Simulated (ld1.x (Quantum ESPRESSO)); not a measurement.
# An ultrasoft potential for samarium, from input to tests

Aim: build the potential from the settings below, then test how well it stands in for the atom: other configurations, scattering, ghost states and the plane-wave cutoff that it needs.

Method: ld1.x (Quantum ESPRESSO) 7.5, LDA (PW92), scalar-relativistic.

**1. The design**

Typed settings, in words:

```
element                 : samarium (Sm, Z = 62)
type                    : ultrasoft
frozen core             : [Kr] 4d10
valence charge          : 16
reference configuration : 4f5 5s2 5p6 5d0 6s0 6p0 (charge +3)
partial waves           : 5s (bound): rcut 1.70, rcutus 2.30 bohr; 6s (bound, empty): rcut 1.70, rcutus 2.30 bohr; 5p (bound): rcut 2.00, rcutus 2.65 bohr; 6p (bound, empty): rcut 2.00, rcutus 2.65 bohr; 5d (bound, empty): rcut 2.90, rcutus 3.30 bohr; 5d channel at 2.3 Ry: rcut 2.90, rcutus 3.30 bohr; 4f (bound): rcut 1.00, rcutus 1.05 bohr; 4f channel at -1.85 Ry: rcut 1.00, rcutus 1.05 bohr
local potential         : all-electron potential smoothed inside 2.00 bohr (lloc = -1)
core correction         : Bessel-smoothed model core inside 0.60 bohr
augmentation charge     : PSQ, inside the norm-conserving radii
```

The outer shells as boxes (Hund's rule for the drawing; the calculation is spin-unpolarised):

```
[Kr] core
4d [↑↓][↑↓][↑↓][↑↓][↑↓]
4f [↑ ][↑ ][↑ ][↑ ][↑ ][  ][  ]
5s [↑↓]
5p [↑↓][↑↓][↑↓]
5d [  ][  ][  ][  ][  ]
6s [  ]
6p [  ][  ][  ]
```

An earlier all-electron run gives the scale for the radii.

All-electron outer shells of the reference configuration (LDA (PW92), scalar-relativistic, ld1.x):

```
shell  level (eV)  outermost node (bohr)  outermost maximum (bohr)
   4p     -278.53                   0.30                      0.56
   4d     -160.02                   0.28                      0.58
   5s      -71.33                   0.68                      1.25
   5p      -50.21                   0.73                      1.40
   4f      -32.76                      –                      0.61
   5d      -24.63                   0.82                      1.86
   6s      -21.94                   1.62                      2.92
   6p      -16.67                   1.87                      3.44
```

**2. The generation run**

Sm.in reads:

```
 &input
   title='Sm', zed=62., rel=1, dft='PW', iswitch=3,
   config='[Xe] 4f5 5d0 6s0 6p0',
   nld=4, rlderiv=3.60, eminld=-7.0, emaxld=5.0, deld=0.02
 /
 &inputp
   pseudotype=3, tm=.true., lloc=-1, rcloc=2.00,
   nlcc=.true., new_core_ps=.true., rcore=0.60,
   which_augfun='PSQ', rmatch_augfun_nc=.true.,
   file_pseudopw='Sm.UPF', file_wfcaegen='ae.wfc', file_wfcncgen='nc.wfc', file_beta='beta', file_chi='chi', file_wfcusgen='us.wfc'
 /
8
5S  1  0   2.00   0.00  1.70  2.30  0.0
6S  2  0   0.00   0.00  1.70  2.30  0.0
5P  2  1   6.00   0.00  2.00  2.65  0.0
6P  3  1   0.00   0.00  2.00  2.65  0.0
5D  3  2   0.00   0.00  2.90  3.30  0.0
5D  3  2   0.00   2.30  2.90  3.30  0.0
4F  4  3   5.00   0.00  1.00  1.05  0.0
4F  4  3   0.00  -1.85  1.00  1.05  0.0
 &test
   configts(1)='4f5 5s2 5p6 5d0 6s0 6p0'
 /
```

The run is started by

```console
$ ld1.x < Sm.in > Sm.out
```

What the program wrote to Sm.out (without the banner and most projector matrices):

```text
     Program LD1 v.7.5
     --------------------------- All-electron run ----------------------------

     Sm
     scalar relativistic calculation

     atomic number is 62.00
     dft =PW   lsd =0 sic =0 latt =0  beta=0.20 tr2=1.0E-14
     Exchange-correlation= PW
                           (   1   4   0   0   0   0   0)
     mesh =1259 r(mesh) =  99.27220 a.u. xmin = -7.00 dx = 0.01250
     1 Ry =  13.60569312 eV, c = 137.03599908

     n l     nl                  e(Ry)          e(Ha)          e(eV)
     1 0     1S 1( 2.00)     -3429.8815     -1714.9407    -46665.9145
     2 0     2S 1( 2.00)      -562.4985      -281.2493     -7653.1820
     2 1     2P 1( 6.00)      -502.2347      -251.1174     -6833.2513
     3 0     3S 1( 2.00)      -125.0622       -62.5311     -1701.5577
     3 1     3P 1( 6.00)      -106.2238       -53.1119     -1445.2488
     4 0     4S 1( 2.00)       -26.6765       -13.3382      -362.9523
     4 1     4P 1( 6.00)       -20.4713       -10.2357      -278.5266
     3 2     3D 1(10.00)       -80.6592       -40.3296     -1097.4246
     5 0     5S 1( 2.00)        -5.2428        -2.6214       -71.3315
     5 1     5P 1( 6.00)        -3.6901        -1.8450       -50.2059
     4 2     4D 1(10.00)       -11.7611        -5.8805      -160.0176
     4 3     4F 1( 5.00)        -2.4075        -1.2038       -32.7561
     5 2     5D 1( 0.00)        -1.8100        -0.9050       -24.6258
     6 0     6S 1( 0.00)        -1.6124        -0.8062       -21.9374
     6 1     6P 1( 0.00)        -1.2255        -0.6127       -16.6736

     final scf error:  6.4E-16 reached in  35 iterations

     Etot =  -20836.937715 Ry,  -10418.468857 Ha, -283500.980170 eV

     Ekin =   22270.072778 Ry,   11135.036389 Ha,  302999.776049 eV
     Encl =  -50607.658208 Ry,  -25303.829104 Ha, -688552.267253 eV
     Eh   =    7954.678041 Ry,    3977.339021 Ha,  108228.908320 eV
     Exc  =    -454.030326 Ry,    -227.015163 Ha,   -6177.397286 eV

     normalization and overlap integrals

     s(1S/1S) =  1.000000  <r> =   0.0228  <r2> =    0.0007  r(max) =   0.0144
     s(2S/2S) =  1.000000  <r> =   0.0971  <r2> =    0.0111  r(max) =   0.0819
     s(2P/2P) =  1.000000  <r> =   0.0855  <r2> =    0.0089  r(max) =   0.0662
     s(3S/3S) =  1.000000  <r> =   0.2553  <r2> =    0.0744  r(max) =   0.2341
     s(3P/3P) =  1.000000  <r> =   0.2535  <r2> =    0.0745  r(max) =   0.2283
     s(4S/4S) =  1.000000  <r> =   0.5787  <r2> =    0.3780  r(max) =   0.5408
     s(4P/4P) =  1.000000  <r> =   0.6124  <r2> =    0.4265  r(max) =   0.5615
     s(3D/3D) =  1.000000  <r> =   0.2311  <r2> =    0.0628  r(max) =   0.1869
     s(5S/5S) =  1.000000  <r> =   1.3751  <r2> =    2.1221  r(max) =   1.2497
     s(5P/5P) =  1.000000  <r> =   1.5825  <r2> =    2.8261  r(max) =   1.3985
     s(4D/4D) =  1.000000  <r> =   0.6680  <r2> =    0.5176  r(max) =   0.5830
     s(4F/4F) =  1.000000  <r> =   0.9043  <r2> =    1.0526  r(max) =   0.6052
     s(5D/5D) =  1.000000  <r> =   2.1962  <r2> =    5.5130  r(max) =   1.8643
     s(6S/6S) =  1.000000  <r> =   3.1496  <r2> =   11.0451  r(max) =   2.9237
     s(6P/6P) =  1.000000  <r> =   3.7122  <r2> =   15.3937  r(max) =   3.4396

     ------------------------ End of All-electron run ------------------------

     --------------------- Generating US pseudopotential ---------------------

      Generating local potential from pseudized AE potential:
      Matching radius rcloc =   2.0000

      Local pseudo, rcloc= 2.009 Estimated cut-off energy=     5.75 Ry

      Computing core charge for nlcc:

       r > 0.61 : true rho core
      Core charge pseudized with two Bessel functions
      Integrated core pseudo-charge :  22.58
      Wfc-us  5S rcutus= 2.277  Estimated cut-off energy=    10.80 Ry
      Wfc-us  6S rcutus= 2.277  Estimated cut-off energy=    22.09 Ry
      Wfc-us  5P rcutus= 2.646  Estimated cut-off energy=    12.45 Ry
      Wfc-us  6P rcutus= 2.646  Estimated cut-off energy=    23.50 Ry
      Wfc-us  5D rcutus= 3.313  Estimated cut-off energy=    11.01 Ry
      Wfc-us  5D rcutus= 3.313  Estimated cut-off energy=    14.12 Ry
      Wfc-us  4F rcutus= 1.049  Estimated cut-off energy=   142.47 Ry
      Wfc-us  4F rcutus= 1.049  Estimated cut-off energy=   145.51 Ry

     Q pseudized with Bessel functions
     Expected ecutrho=     594.3382 due to l1=  2   l2=  3

     ------------------- End of pseudopotential generation -------------------

     [... the all-electron block is printed once more ...]


     Computing logarithmic derivative in   3.59353
     Computing logarithmic derivative in   3.59353
     Computing the partial wave expansion
     R is outside the sphere for l=    0 j= 0.00
     R is outside the sphere for l=    0 j= 0.00
     R is outside the sphere for l=    1 j= 0.00
     R is outside the sphere for l=    1 j= 0.00
     R is outside the sphere for l=    2 j= 0.00
     R is outside the sphere for l=    2 j= 0.00
     R is outside the sphere for l=    3 j= 0.00
     R is outside the sphere for l=    3 j= 0.00

     ---------------------- Testing the pseudopotential ----------------------

     Sm
     scalar relativistic calculation

     atomic number is 62.00   valence charge is 16.00
     dft =PW   lsd =0 sic =0 latt =0  beta=0.20 tr2=1.0E-14
     mesh =1259 r(mesh) =  99.27220 xmin = -7.00 dx = 0.01250

     n l     nl             e AE (Ry)        e PS (Ry)    De AE-PS (Ry)
     4 3     4F   1( 5.00)       -2.40753       -2.40753        0.00000
     1 0     5S   1( 2.00)       -5.24277       -5.24277       -0.00000
     2 1     5P   1( 6.00)       -3.69006       -3.69006       -0.00000
     3 2     5D   1( 0.00)       -1.80996       -1.80996        0.00000
     2 0     6S   1( 0.00)       -1.61237       -1.61237        0.00000
     3 1     6P   1( 0.00)       -1.22549       -1.22548       -0.00000

     eps = 9.3E-16  iter =  4

     Etot =  -20836.937715 Ry,  -10418.468857 Ha, -283500.980170 eV
     Etotps =  -230.182094 Ry,    -115.091047 Ha,   -3131.786929 eV

     Ekin =      83.299709 Ry,      41.649855 Ha,    1133.350279 eV
     Encl =    -313.337083 Ry,    -156.668542 Ha,   -4263.168198 eV
     Ehrt =     117.489025 Ry,      58.744513 Ha,    1598.519620 eV
     Ecxc =     -96.987696 Ry,     -48.493848 Ha,   -1319.584825 eV
     (Ecc =     -70.860193 Ry,     -35.430096 Ha,    -964.102039 eV)
     Epseu=     -20.646049 Ry,     -10.323024 Ha,    -280.903805 eV

     ---------------------- End of pseudopotential test ----------------------
```

Run time: 1.5 s. Hardware: 1 thread of Neoverse-V1, shared host. (Generation and the later configuration tests together.)

All-electron and pseudo partial waves u(r) = r·R(r), from the program's wave files:

| r (bohr) | 4f AE | 4f PS | 6s AE | 6s PS |
| --- | --- | --- | --- | --- |
| 0.165 | 0.2260 | 0.0123 | 0.1486 | 0.2790 |
| 0.330 | 0.7402 | 0.1522 | -0.1022 | 0.5198 |
| 0.495 | 1.0133 | 0.4970 | -0.2238 | 0.6914 |
| 0.660 | 1.0450 | 0.8431 | -0.0066 | 0.7753 |
| 0.825 | 0.9621 | 0.9418 | 0.2364 | 0.7679 |
| 0.990 | 0.8418 | 0.8422 | 0.3630 | 0.6799 |
| 1.155 | 0.7186 | 0.7186 | 0.3633 | 0.5321 |
| 1.320 | 0.6056 | 0.6056 | 0.2725 | 0.3498 |
| 1.485 | 0.5067 | 0.5067 | 0.1304 | 0.1570 |
| 1.650 | 0.4222 | 0.4222 | -0.0310 | -0.0276 |
| 1.815 | 0.3509 | 0.3509 | -0.1897 | -0.1929 |
| 1.980 | 0.2911 | 0.2911 | -0.3322 | -0.3344 |
| 2.145 | 0.2411 | 0.2411 | -0.4513 | -0.4516 |
| 2.310 | 0.1993 | 0.1993 | -0.5443 | -0.5443 |
| 2.475 | 0.1645 | 0.1645 | -0.6113 | -0.6113 |
| 2.640 | 0.1356 | 0.1356 | -0.6542 | -0.6542 |
| 2.805 | 0.1115 | 0.1115 | -0.6759 | -0.6759 |
| 2.970 | 0.0916 | 0.0916 | -0.6798 | -0.6798 |
| 3.135 | 0.0751 | 0.0751 | -0.6693 | -0.6693 |
| 3.300 | 0.0614 | 0.0614 | -0.6476 | -0.6476 |
| 3.465 | 0.0502 | 0.0502 | -0.6176 | -0.6176 |
| 3.630 | 0.0410 | 0.0410 | -0.5818 | -0.5818 |
| 3.795 | 0.0334 | 0.0334 | -0.5425 | -0.5425 |
| 3.960 | 0.0271 | 0.0271 | -0.5013 | -0.5013 |
| 4.125 | 0.0221 | 0.0221 | -0.4596 | -0.4596 |
| 4.290 | 0.0179 | 0.0179 | -0.4184 | -0.4184 |

**3. Transferability test**

Sm.test.in reads:

```
 &input
   title='Sm', zed=62., rel=1, dft='PW', iswitch=2,
   config='[Xe] 4f5 5d0 6s0 6p0'
 /
 &test
   file_pseudo='Sm.UPF', nconf=10,
   configts(1)='4f5 5s2 5p6 5d0 6s0 6p0',
   configts(2)='4f6 5s2 5p6 5d0 6s2 6p0',
   configts(3)='4f6 5s2 5p6 5d0 6s1 6p0',
   configts(4)='4f6 5s2 5p6 5d0 6s0 6p0',
   configts(5)='4f7 5s2 5p6 5d0 6s0 6p0',
   configts(6)='4f6 5s2 5p6 5d0 6s0 6p1',
   configts(7)='4f6 5s2 5p5 5d0 6s2 6p0',
   configts(8)='4f6 5s2 5p6 5d0 6s0 6p2',
   configts(9)='4f5 5s2 5p6 5d0 6s0 6p0', lsdts(9)=1,
   configts(10)='4f6 5s2 5p6 5d0 6s2 6p0', lsdts(10)=1
 /
```

The run is started by

```console
$ ld1.x < Sm.test.in > Sm.test.out
```

Sm.test.out, the pseudopotential blocks:

```text
     ---------------------- Testing the pseudopotential ----------------------

     Sm
     scalar relativistic calculation

     atomic number is 62.00   valence charge is 16.00
     dft =PW   lsd =0 sic =0 latt =0  beta=0.20 tr2=1.0E-14
     mesh =1259 r(mesh) =  99.27220 xmin = -7.00 dx = 0.01250

     n l     nl             e AE (Ry)        e PS (Ry)    De AE-PS (Ry)
     4 3     4F   1( 5.00)       -2.40753       -2.40753        0.00000
     1 0     5S   1( 2.00)       -5.24277       -5.24277       -0.00000
     2 1     5P   1( 6.00)       -3.69006       -3.69006       -0.00000
     3 2     5D   1( 0.00)       -1.80996       -1.80996        0.00000
     2 0     6S   1( 0.00)       -1.61237       -1.61237        0.00000
     3 1     6P   1( 0.00)       -1.22549       -1.22548       -0.00000

     eps = 9.3E-16  iter =  4

     Etot =  -20836.937715 Ry,  -10418.468857 Ha, -283500.980170 eV
     Etotps =  -230.182094 Ry,    -115.091047 Ha,   -3131.786929 eV

     Ekin =      83.299709 Ry,      41.649855 Ha,    1133.350279 eV
     Encl =    -313.337083 Ry,    -156.668542 Ha,   -4263.168198 eV
     Ehrt =     117.489025 Ry,      58.744513 Ha,    1598.519620 eV
     Ecxc =     -96.987696 Ry,     -48.493848 Ha,   -1319.584825 eV
     (Ecc =     -70.860193 Ry,     -35.430096 Ha,    -964.102039 eV)
     Epseu=     -20.646049 Ry,     -10.323024 Ha,    -280.903805 eV

     ---------------------- End of pseudopotential test ----------------------
```

9 tests gave no usable energy difference (4f6 5s2 5p6 5d0 6s2 6p0; 4f6 5s2 5p6 5d0 6s1 6p0; 4f6 5s2 5p6 5d0 6s0 6p0; 4f7 5s2 5p6 5d0 6s0 6p0; others); the test run stopped with "negative rho".

**4. Does it scatter like the atom?**

Taken from the files of the generation run. The phase is arctan(r·u′/u) with u = r·R, unwrapped, with energies in Ry. A pole is an energy at which the radial function vanishes at the test radius. The pseudo phase is shifted by a multiple of π to meet the all-electron one at the reference energy. Levels narrower than the energy grid can be missing from the poles. Left out: p, where the overlap operator is not positive , so their phases aren't trusted. The last column is the largest difference on the grid between −1 and +1 Ry.

```tsv
channel	radius (bohr)	reference (Ry)	poles AE	poles PS	window around the reference with phases within 0.05 rad (Ry)	largest difference near zero (rad)
s	3.59	-1.61	-5.23, -0.68, 4.38	-5.23, -0.68, 4.57	below 1.3	0.007
d	3.59	-1.81	-1.61, 1.89	-1.61, 1.88	below -0.3	0.128
f	3.59	-2.41	-2.41, 0.52, 4.33	-2.41, 0.52, 4.41	below 2.1	0.001
```

Phases (rad) along the scan:

| E (Ry) | d AE | d PS | s AE | s PS |
| --- | --- | --- | --- | --- |
| -7.00 | 1.453 | 1.452 | 1.446 | 1.446 |
| -6.48 | 1.446 | 1.446 | 1.439 | 1.439 |
| -5.96 | 1.439 | 1.439 | 1.429 | 1.429 |
| -5.44 | 1.431 | 1.431 | 1.413 | 1.413 |
| -4.92 | 1.420 | 1.420 | -1.729 | -1.729 |
| -4.40 | 1.407 | 1.406 | -1.749 | -1.749 |
| -3.88 | 1.389 | 1.388 | -1.774 | -1.774 |
| -3.36 | 1.362 | 1.361 | -1.813 | -1.813 |
| -2.84 | 1.314 | 1.313 | -1.885 | -1.885 |
| -2.32 | 1.178 | 1.175 | -2.079 | -2.079 |
| -1.80 | -1.258 | -1.258 | -3.350 | -3.350 |
| -1.28 | -1.733 | -1.737 | -4.504 | -4.504 |
| -0.76 | -1.914 | -1.927 | -4.696 | -4.696 |
| -0.24 | -2.430 | -2.504 | -4.788 | -4.788 |
| 0.28 | -4.084 | -4.133 | -4.872 | -4.870 |
| 0.80 | -4.512 | -4.520 | -5.003 | -4.996 |
| 1.32 | -4.639 | -4.641 | -5.420 | -5.373 |
| 1.84 | -4.707 | -4.708 | -7.079 | -6.978 |
| 2.36 | -4.760 | -4.760 | -7.588 | -7.562 |
| 2.88 | -4.816 | -4.817 | -7.721 | -7.707 |
| 3.40 | -4.898 | -4.907 | -7.785 | -7.775 |
| 3.92 | -5.103 | -5.179 | -7.826 | -7.816 |
| 4.44 | -6.402 | -7.023 | -7.857 | -7.847 |
| 4.96 | -7.516 | -7.628 | -7.886 | -7.873 |

**5. Plane-wave convergence, by spherical Bessel functions**

A separate test, outside the generator: the pseudo-atom's Hamiltonian at the reference potential is diagonalised in spherical Bessel functions j_l(qr) that vanish at 20 bohr, with q² up to the cutoff.

No cutoffs are read. The overlap operator is not positive in p (lowest eigenvalue -0.094), so the test is not defined there. The ghost test is not conclusive.

**6. Results**

| quantity | value |
| --- | --- |
| cutoffs | not determined |
| bound ghosts | not determined |
| configuration tests | no usable energy difference |
| largest phase difference near zero energy, channels read | 0.128 rad |
| lowest eigenvalue of the overlap (Bessel basis) | -0.094 (p) |
| density cutoff estimated by the generator | 594 Ry |

**Reading.** The overlap operator is not positive definite in p, so a plane-wave run would break down once the basis is large enough. The test run broke off, so later configurations gave nothing; no test gave an energy difference. No cutoffs are read. Ghosts could not be judged. Near zero energy the largest phase difference among the channels read is 0.13 rad, in the d channel. All of this concerns the isolated atom, not yet a solid.
